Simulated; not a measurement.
# Si4H15+: geometry at several levels, part 3 of 3

Wanted for Si4H15+: geometry at several levels. Charge +1.

Gaussian bases. Earlier steps stand in the parts before.

**6. Relaxation, PBE-D4/def2-SVP**

input.yaml

```yaml
crystal:
  periodic: [false, false, false]
  atoms:
    - { symbol: Si, position_ang: [-0.42814948, 0.23194799, -1.73787959] }
    - { symbol: Si, position_ang: [1.46718978, 0.88539229, 0.80936557] }
    - { symbol: Si, position_ang: [1.28786728, -3.30495384, -0.45897955] }
    - { symbol: Si, position_ang: [-2.31919145, 2.19706284, 1.34801837] }
    - { symbol: H, position_ang: [0.53293441, -0.54785421, -2.56892931] }
    - { symbol: H, position_ang: [-0.85904563, 1.55528338, -2.27359791] }
    - { symbol: H, position_ang: [-1.4348412, -0.54437981, -0.9600942] }
    - { symbol: H, position_ang: [0.56433178, 0.76514975, -0.55476575] }
    - { symbol: H, position_ang: [0.87985933, -0.12895534, 1.72489802] }
    - { symbol: H, position_ang: [1.18065873, 2.31847915, 1.1137287] }
    - { symbol: H, position_ang: [2.80430577, 0.5805264, 0.22252229] }
    - { symbol: H, position_ang: [1.30642702, -1.79699621, -0.2646876] }
    - { symbol: H, position_ang: [2.42962721, -3.87993619, 0.31973898] }
    - { symbol: H, position_ang: [1.43030044, -3.55172813, -1.93126464] }
    - { symbol: H, position_ang: [-0.03702949, -3.79468546, 0.04372802] }
    - { symbol: H, position_ang: [-2.09053893, 2.42621535, -0.12575267] }
    - { symbol: H, position_ang: [-1.38878315, 1.07220056, 1.74581625] }
    - { symbol: H, position_ang: [-3.73434642, 1.77703257, 1.58890426] }
    - { symbol: H, position_ang: [-1.93581599, 3.42993891, 2.10704077] }
total_charge: 1
basis:
  gaussian: { orbitals: def2-SVP }
hamiltonian:
  xc: pbe
  dispersion: d4
relax:
  f_tol: 0.004
  max_steps: 150
```

Launch:

```console
$ dft run input.yaml --threads 4 --pin off --max-ram 10240MiB --backend cpu --events-out ev --progress --plain --runs-dir out
```

The program printed:

```text
Warning: RAYON_NUM_THREADS=4 ignored (pool sized by the plan → 4); use --threads N
The last accepted step is kept in <dir> (removed where the run ends without a failure and the disk answers)
Engine: dft, x86_64-unknown-linux-gnu
Functional definition: PBE
  parameter kappa = 0.804
  parameter beta = 0.06672455060314922
  exchange = pbe_x(kappa = kappa, mu = beta*pi^2/3)
  correlation = pbe_c(beta = beta)
1654 factors; their error is unknown
mean field evaluation 1: about -31715.2509 eV, gradient 2.2e1 eV
mean field evaluation 2: about -31717.0094 eV, gradient 1.2e1 eV
mean field evaluation 4: about -31717.5707 eV, gradient 1.9e-1 eV
mean field evaluation 8: about -31717.4352 eV, gradient 1.9e-1 eV
mean field -31717.43530946 eV, -1165.5942487728 hartree, gradient 5.5e-5 eV, S^2 0.000000; 0 other end points of the search recorded, 0 dependent functions left out
the calculation of the forces begins
reference -31717.43536214 eV, -1165.5942507088 hartree; 35, 35 occupied and 112, 112 virtual orbitals, 1654 factors
relax step   1: F+E_penalty+E_count = -31717.78622458 eV  Δ(F+E_penalty+E_count) = +0.000e0 eV  max|allowed force component| = 1.997e-2 eV/Å  Δτ_max = 0.0000 Å  (23 SCF iters, accepted)
these checks for a lower state are left out or cut short: starts, cluster_reference, orbital_swaps, neighbouring_geometries, increment
1654 factors; their error is unknown
mean field evaluation 16: about -31717.5712 eV, gradient 4.7e-1 eV
mean field -31717.43634340 eV, -1165.5942867696 hartree, gradient 7.7e-6 eV, S^2 0.000000; 0 other end points of the search recorded, 0 dependent functions left out
the calculation of the forces begins
reference -31717.43639607 eV, -1165.5942887050 hartree; 35, 35 occupied and 112, 112 virtual orbitals, 1654 factors
relax step   2: F+E_penalty+E_count = -31717.78684395 eV  Δ(F+E_penalty+E_count) = -6.194e-4 eV  max|allowed force component| = 1.579e-2 eV/Å  Δτ_max = 0.0212 Å  (26 SCF iters, accepted)
these checks for a lower state are left out or cut short: starts, cluster_reference, orbital_swaps, neighbouring_geometries, increment
1654 factors; their error is unknown
mean field -31717.43665835 eV, -1165.5942983438 hartree, gradient 1.1e-5 eV, S^2 0.000000; 0 other end points of the search recorded, 0 dependent functions left out
the calculation of the forces begins
reference -31717.43671101 eV, -1165.5943002789 hartree; 35, 35 occupied and 112, 112 virtual orbitals, 1654 factors
relax step   3: F+E_penalty+E_count = -31717.78713579 eV  Δ(F+E_penalty+E_count) = -2.918e-4 eV  max|allowed force component| = 1.496e-2 eV/Å  Δτ_max = 0.0102 Å  (20 SCF iters, accepted)
[... from here on, the SCF cycles and remarks between the steps are left out ...]
relax step   4: F+E_penalty+E_count = -31717.78875284 eV  Δ(F+E_penalty+E_count) = -1.617e-3 eV  max|allowed force component| = 1.131e-2 eV/Å  Δτ_max = 0.0588 Å  (26 SCF iters, accepted)
relax step   5: F+E_penalty+E_count = -31717.78925180 eV  Δ(F+E_penalty+E_count) = -4.990e-4 eV  max|allowed force component| = 3.001e-2 eV/Å  Δτ_max = 0.0634 Å  (25 SCF iters, accepted)
relax step   6: F+E_penalty+E_count = -31717.78962840 eV  Δ(F+E_penalty+E_count) = -3.766e-4 eV  max|allowed force component| = 1.410e-2 eV/Å  Δτ_max = 0.0137 Å  (21 SCF iters, accepted)
relax step   7: F+E_penalty+E_count = -31717.78997555 eV  Δ(F+E_penalty+E_count) = -3.471e-4 eV  max|allowed force component| = 9.230e-3 eV/Å  Δτ_max = 0.0271 Å  (26 SCF iters, accepted)
relax step   8: F+E_penalty+E_count = -31717.79052167 eV  Δ(F+E_penalty+E_count) = -5.461e-4 eV  max|allowed force component| = 4.386e-2 eV/Å  Δτ_max = 0.0914 Å  (25 SCF iters, accepted)
relax step   9: F+E_penalty+E_count = -31717.79095474 eV  Δ(F+E_penalty+E_count) = -4.331e-4 eV  max|allowed force component| = 4.449e-2 eV/Å  Δτ_max = 0.0315 Å  (27 SCF iters, accepted)
relax step  10: F+E_penalty+E_count = -31717.79173974 eV  Δ(F+E_penalty+E_count) = -7.850e-4 eV  max|allowed force component| = 4.749e-2 eV/Å  Δτ_max = 0.0611 Å  (25 SCF iters, accepted)
relax step  11: F+E_penalty+E_count = -31717.79238694 eV  Δ(F+E_penalty+E_count) = -6.472e-4 eV  max|allowed force component| = 6.266e-2 eV/Å  Δτ_max = 0.0663 Å  (25 SCF iters, accepted)
relax step  12: F+E_penalty+E_count = -31717.79295037 eV  Δ(F+E_penalty+E_count) = -5.634e-4 eV  max|allowed force component| = 7.760e-2 eV/Å  Δτ_max = 0.0529 Å  (26 SCF iters, accepted)
relax step  13: F+E_penalty+E_count = -31717.79360192 eV  Δ(F+E_penalty+E_count) = -6.516e-4 eV  max|allowed force component| = 9.423e-2 eV/Å  Δτ_max = 0.0610 Å  (25 SCF iters, accepted)
relax step  14: F+E_penalty+E_count = -31717.79467829 eV  Δ(F+E_penalty+E_count) = -1.076e-3 eV  max|allowed force component| = 8.197e-2 eV/Å  Δτ_max = 0.0397 Å  (26 SCF iters, accepted)
relax step  15: F+E_penalty+E_count = -31717.79659828 eV  Δ(F+E_penalty+E_count) = -1.920e-3 eV  max|allowed force component| = 6.845e-2 eV/Å  Δτ_max = 0.0918 Å  (25 SCF iters, accepted)
relax step  16: F+E_penalty+E_count = -31717.79659265 eV  Δ(F+E_penalty+E_count) = +5.627e-6 eV  max|allowed force component| = 1.423e-1 eV/Å  Δτ_max = 0.1068 Å  (24 SCF iters, rejected (line search))
relax step  17: F+E_penalty+E_count = -31717.79832029 eV  Δ(F+E_penalty+E_count) = -1.722e-3 eV  max|allowed force component| = 5.622e-2 eV/Å  Δτ_max = 0.0531 Å  (25 SCF iters, accepted)
relax step  18: F+E_penalty+E_count = -31717.79976552 eV  Δ(F+E_penalty+E_count) = -1.445e-3 eV  max|allowed force component| = 1.181e-1 eV/Å  Δτ_max = 0.0978 Å  (25 SCF iters, accepted)
relax step  19: F+E_penalty+E_count = -31717.80102272 eV  Δ(F+E_penalty+E_count) = -1.257e-3 eV  max|allowed force component| = 9.569e-2 eV/Å  Δτ_max = 0.0315 Å  (27 SCF iters, accepted)
relax step  20: F+E_penalty+E_count = -31717.80366622 eV  Δ(F+E_penalty+E_count) = -2.643e-3 eV  max|allowed force component| = 4.829e-2 eV/Å  Δτ_max = 0.0852 Å  (25 SCF iters, accepted)
relax step  21: F+E_penalty+E_count = -31717.80397097 eV  Δ(F+E_penalty+E_count) = -3.048e-4 eV  max|allowed force component| = 1.518e-1 eV/Å  Δτ_max = 0.1561 Å  (24 SCF iters, accepted)
relax step  22: F+E_penalty+E_count = -31717.80546181 eV  Δ(F+E_penalty+E_count) = -1.491e-3 eV  max|allowed force component| = 4.614e-2 eV/Å  Δτ_max = 0.0396 Å  (26 SCF iters, accepted)
relax step  23: F+E_penalty+E_count = -31717.80566587 eV  Δ(F+E_penalty+E_count) = -2.041e-4 eV  max|allowed force component| = 1.393e-2 eV/Å  Δτ_max = 0.0129 Å  (20 SCF iters, accepted)
relax step  24: F+E_penalty+E_count = -31717.80600166 eV  Δ(F+E_penalty+E_count) = -3.358e-4 eV  max|allowed force component| = 2.929e-3 eV/Å  Δτ_max = 0.0181 Å  (26 SCF iters, accepted)
relax step  25: F+E_penalty+E_count = -31717.80626056 eV  Δ(F+E_penalty+E_count) = -2.589e-4 eV  max|allowed force component| = 1.439e-2 eV/Å  Δτ_max = 0.0369 Å  (27 SCF iters, accepted)
relax step  26: F+E_penalty+E_count = -31717.80636713 eV  Δ(F+E_penalty+E_count) = -1.066e-4 eV  max|allowed force component| = 1.564e-2 eV/Å  Δτ_max = 0.0273 Å  (26 SCF iters, accepted)
relax step  27: F+E_penalty+E_count = -31717.80644343 eV  Δ(F+E_penalty+E_count) = -7.630e-5 eV  max|allowed force component| = 1.055e-2 eV/Å  Δτ_max = 0.0223 Å  (26 SCF iters, accepted)
relax step  28: F+E_penalty+E_count = -31717.80653217 eV  Δ(F+E_penalty+E_count) = -8.874e-5 eV  max|allowed force component| = 7.465e-3 eV/Å  Δτ_max = 0.0284 Å  (26 SCF iters, accepted)
relax step  29: F+E_penalty+E_count = -31717.80662561 eV  Δ(F+E_penalty+E_count) = -9.343e-5 eV  max|allowed force component| = 1.330e-2 eV/Å  Δτ_max = 0.0309 Å  (26 SCF iters, accepted)
relax step  30: F+E_penalty+E_count = -31717.80672388 eV  Δ(F+E_penalty+E_count) = -9.827e-5 eV  max|allowed force component| = 1.660e-2 eV/Å  Δτ_max = 0.0500 Å  (26 SCF iters, accepted)
relax step  31: F+E_penalty+E_count = -31717.80678314 eV  Δ(F+E_penalty+E_count) = -5.927e-5 eV  max|allowed force component| = 1.306e-2 eV/Å  Δτ_max = 0.0090 Å  (21 SCF iters, accepted)
relax step  32: F+E_penalty+E_count = -31717.80684573 eV  Δ(F+E_penalty+E_count) = -6.259e-5 eV  max|allowed force component| = 8.385e-3 eV/Å  Δτ_max = 0.0138 Å  (26 SCF iters, accepted)
relax step  33: F+E_penalty+E_count = -31717.80687669 eV  Δ(F+E_penalty+E_count) = -3.096e-5 eV  max|allowed force component| = 6.754e-3 eV/Å  Δτ_max = 0.0186 Å  (27 SCF iters, accepted)
relax step  34: F+E_penalty+E_count = -31717.80689981 eV  Δ(F+E_penalty+E_count) = -2.312e-5 eV  max|allowed force component| = 3.387e-3 eV/Å  Δτ_max = 0.0246 Å  (27 SCF iters, accepted)
relax step  35: F+E_penalty+E_count = -31717.80691916 eV  Δ(F+E_penalty+E_count) = -1.935e-5 eV  max|allowed force component| = 3.890e-3 eV/Å  Δτ_max = 0.0069 Å  (20 SCF iters, accepted)
relax step  36: F+E_penalty+E_count = -31717.80694687 eV  Δ(F+E_penalty+E_count) = -2.772e-5 eV  max|allowed force component| = 5.593e-3 eV/Å  Δτ_max = 0.0147 Å  (20 SCF iters, accepted)
relax step  37: F+E_penalty+E_count = -31717.80697134 eV  Δ(F+E_penalty+E_count) = -2.447e-5 eV  max|allowed force component| = 6.703e-3 eV/Å  Δτ_max = 0.0247 Å  (26 SCF iters, accepted)
relax step  38: F+E_penalty+E_count = -31717.80698435 eV  Δ(F+E_penalty+E_count) = -1.301e-5 eV  max|allowed force component| = 4.156e-3 eV/Å  Δτ_max = 0.0101 Å  (19 SCF iters, accepted)
relax step  39: F+E_penalty+E_count = -31717.80699900 eV  Δ(F+E_penalty+E_count) = -1.465e-5 eV  max|allowed force component| = 5.072e-3 eV/Å  Δτ_max = 0.0095 Å  (20 SCF iters, accepted)
relax step  40: F+E_penalty+E_count = -31717.80701561 eV  Δ(F+E_penalty+E_count) = -1.661e-5 eV  max|allowed force component| = 5.554e-3 eV/Å  Δτ_max = 0.0154 Å  (20 SCF iters, accepted)
relax step  41: F+E_penalty+E_count = -31717.80702626 eV  Δ(F+E_penalty+E_count) = -1.065e-5 eV  max|allowed force component| = 6.656e-3 eV/Å  Δτ_max = 0.0157 Å  (20 SCF iters, accepted)
these checks for a lower state are left out or cut short: starts, cluster_reference, orbital_swaps, neighbouring_geometries, increment
1654 factors; their error is unknown
mean field evaluation 288: about -31717.4552 eV, gradient 1.5e-4 eV
mean field -31717.45517326 eV, -1165.5949787542 hartree, gradient 1.7e-5 eV, S^2 0.000000; 0 other end points of the search recorded, 0 dependent functions left out
the calculation of the forces begins
reference -31717.45522671 eV, -1165.5949807181 hartree; 35, 35 occupied and 112, 112 virtual orbitals, 1654 factors
relax step  42: F+E_penalty+E_count = -31717.80703420 eV  Δ(F+E_penalty+E_count) = -7.940e-6 eV  max|allowed force component| = 3.034e-3 eV/Å  Δτ_max = 0.0092 Å  (20 SCF iters, accepted)
1654 factors; their error is unknown
mean field -31717.45517326 eV, -1165.5949787542 hartree, gradient 1.7e-5 eV, S^2 0.000000; 1 other end points of the search recorded, 0 dependent functions left out
the calculation of the forces begins
reference -31717.45522671 eV, -1165.5949807181 hartree; 35, 35 occupied and 112, 112 virtual orbitals, 1654 factors
Total energy: -31717.80708764 eV, -1165.6079113690 hartree
Atom 0 at    -0.272353     0.539492    -1.867588 Å, force    -0.000970    -0.000448    -0.000296 eV/Å
Atom 1 at     1.521776     0.613276     0.711164 Å, force    -0.001084    -0.000359     0.000789 eV/Å
Atom 2 at     1.116565    -3.263284    -0.343116 Å, force     0.002390    -0.002374    -0.000020 eV/Å
Atom 3 at    -2.322492     2.118367     1.429893 Å, force     0.000971     0.002447    -0.000326 eV/Å
Atom 4 at     0.894116    -0.058832    -2.576729 Å, force     0.000242    -0.000063    -0.000127 eV/Å
Atom 5 at    -0.569081     1.964104    -2.196890 Å, force     0.000029     0.000092     0.000398 eV/Å
Atom 6 at    -1.423640    -0.359628    -1.578364 Å, force     0.000732     0.000499     0.000319 eV/Å
Atom 7 at     0.279362     0.778556    -0.343221 Å, force     0.001305     0.000070    -0.000161 eV/Å
Atom 8 at     0.880355    -0.274518     1.719798 Å, force     0.000277     0.000528    -0.000579 eV/Å
Atom 9 at     1.681896     2.055581     1.056978 Å, force    -0.000073    -0.000053    -0.000086 eV/Å
Atom 10 at     2.610966     0.021507    -0.116468 Å, force    -0.000414    -0.000080    -0.000253 eV/Å
Atom 11 at     0.523417    -1.877552    -0.548310 Å, force     0.000343    -0.000837     0.000106 eV/Å
Atom 12 at     2.209139    -3.108868     0.674954 Å, force    -0.002552     0.000244    -0.002128 eV/Å
Atom 13 at     1.665686    -3.712427    -1.662490 Å, force    -0.001372     0.001454     0.003034 eV/Å
Atom 14 at     0.021113    -4.153241     0.155176 Å, force     0.001073     0.001514    -0.001035 eV/Å
Atom 15 at    -2.309068     1.776509    -0.042080 Å, force    -0.000031    -0.000021     0.000765 eV/Å
Atom 16 at    -0.943902     1.780987     1.949396 Å, force    -0.000103     0.000117    -0.000386 eV/Å
Atom 17 at    -3.335631     1.265748     2.127045 Å, force    -0.000924    -0.000799     0.000647 eV/Å
Atom 18 at    -2.572464     3.583963     1.598662 Å, force     0.000161    -0.001930    -0.000663 eV/Å
Dipole moment:     0.397117     0.344848    -0.368278 e Å
```

Run time: 2.4 min. Hardware: 4 threads of Intel Xeon at 2.50GHz (Skylake/Cascade Lake), shared host; peak memory 0.22 GiB.

Step by step:

| step | E - E(step 1) (eV) | largest force component (eV/Å) |
| --- | --- | --- |
| 1 | 0.0000 | 0.0200 |
| 2 | -0.0006 | 0.0158 |
| 3 | -0.0009 | 0.0150 |
| 4 | -0.0025 | 0.0113 |
| 5 | -0.0030 | 0.0300 |
| 6 | -0.0034 | 0.0141 |
| 7 | -0.0038 | 0.0092 |
| 8 | -0.0043 | 0.0439 |
| 9 | -0.0047 | 0.0445 |
| 10 | -0.0055 | 0.0475 |
| 11 | -0.0062 | 0.0627 |
| 12 | -0.0067 | 0.0776 |
| 13 | -0.0074 | 0.0942 |
| 14 | -0.0085 | 0.0820 |
| 15 | -0.0104 | 0.0684 |
| 16 | -0.0104 | 0.1423 |
| 17 | -0.0121 | 0.0562 |
| 18 | -0.0135 | 0.1181 |
| 19 | -0.0148 | 0.0957 |
| 20 | -0.0174 | 0.0483 |
| 21 | -0.0177 | 0.1518 |
| 22 | -0.0192 | 0.0461 |
| 23 | -0.0194 | 0.0139 |
| 24 | -0.0198 | 0.0029 |
| 25 | -0.0200 | 0.0144 |
| 26 | -0.0201 | 0.0156 |
| 27 | -0.0202 | 0.0106 |
| 28 | -0.0203 | 0.0075 |
| 29 | -0.0204 | 0.0133 |
| 30 | -0.0205 | 0.0166 |
| 31 | -0.0206 | 0.0131 |
| 32 | -0.0206 | 0.0084 |
| 33 | -0.0207 | 0.0068 |
| 34 | -0.0207 | 0.0034 |
| 35 | -0.0207 | 0.0039 |
| 36 | -0.0207 | 0.0056 |
| 37 | -0.0207 | 0.0067 |
| 38 | -0.0208 | 0.0042 |
| 39 | -0.0208 | 0.0051 |
| 40 | -0.0208 | 0.0056 |
| 41 | -0.0208 | 0.0067 |
| 42 | -0.0208 | 0.0030 |

Step 1 is the start. Step 16 was tried and not accepted.

Before: Bond lengths (14 of 16 bonds, heavy atoms first): Si1–H5 1.491 Å, Si1–H6 1.491 Å, Si1–H7 1.490 Å, Si1–H8 1.634 Å, Si2–H8 1.640 Å, Si2–H9 1.487 Å, Si2–H10 1.493 Å, Si2–H11 1.492 Å, Si3–H12 1.521 Å, Si3–H13 1.497 Å, Si3–H14 1.500 Å, Si3–H15 1.499 Å, Si4–H16 1.509 Å, Si4–H17 1.513 Å. Angles (14 of 25 angles, heavy atoms first): Si1–H8–Si2 163.9°, H5–Si1–H6 116.8°, H5–Si1–H7 117.0°, H5–Si1–H8 100.5°, H6–Si1–H7 117.0°, H6–Si1–H8 98.4°, H7–Si1–H8 101.7°, H8–Si2–H9 104.2°, H8–Si2–H10 97.7°, H8–Si2–H11 98.7°, H9–Si2–H10 117.0°, H9–Si2–H11 117.2°, H10–Si2–H11 116.6°, H12–Si3–H13 107.8°.

After: Bond lengths (14 of 16 bonds, heavy atoms first): Si1–H5 1.490 Å, Si1–H6 1.492 Å, Si1–H7 1.489 Å, Si1–H8 1.639 Å, Si2–H8 1.638 Å, Si2–H9 1.489 Å, Si2–H10 1.492 Å, Si2–H11 1.490 Å, Si3–H12 1.521 Å, Si3–H13 1.501 Å, Si3–H14 1.498 Å, Si3–H15 1.497 Å, Si4–H16 1.511 Å, Si4–H17 1.511 Å. Angles (14 of 25 angles, heavy atoms first): Si1–H8–Si2 147.1°, H5–Si1–H6 115.7°, H5–Si1–H7 117.1°, H5–Si1–H8 103.7°, H6–Si1–H7 117.8°, H6–Si1–H8 97.6°, H7–Si1–H8 99.7°, H8–Si2–H9 99.8°, H8–Si2–H10 97.6°, H8–Si2–H11 103.7°, H9–Si2–H10 117.8°, H9–Si2–H11 117.0°, H10–Si2–H11 115.7°, H12–Si3–H13 106.4°.

**7. The levels compared**

| level | Si1–H5 (Å) | Si1–H6 (Å) | rotational constants (MHz) | CPU time |
| --- | --- | --- | --- | --- |
| HF/STO-3G | 1.4237 | 1.4237 | 1563.2, 428.52, 427.35 | 2 min |
| HF/6-31G* | 1.4562 | 1.4563 | 1517.5, 443.82, 437.95 | 4.1 min |
| LDA/def2-SVP | 1.4963 | 1.4959 | 2086.1, 680.41, 634.7 | 8.3 min |
| PBE-D4/def2-SVP | 1.4905 | 1.4920 | 1650.3, 594.68, 571.48 | 8.4 min |

Constants are for the commonest isotopes at the equilibrium geometry; times are CPU times of the relaxations.

**8. Summary of results**

What follows sums up all 3 parts.

| quantity | value |
| --- | --- |
| Si1–H5 at PBE-D4/def2-SVP | 1.490 Å |
| Si1–H6 at PBE-D4/def2-SVP | 1.492 Å |

What this shows: The Si1–H5 distance spreads over 0.073 Å, from HF/STO-3G (shortest) to LDA/def2-SVP.
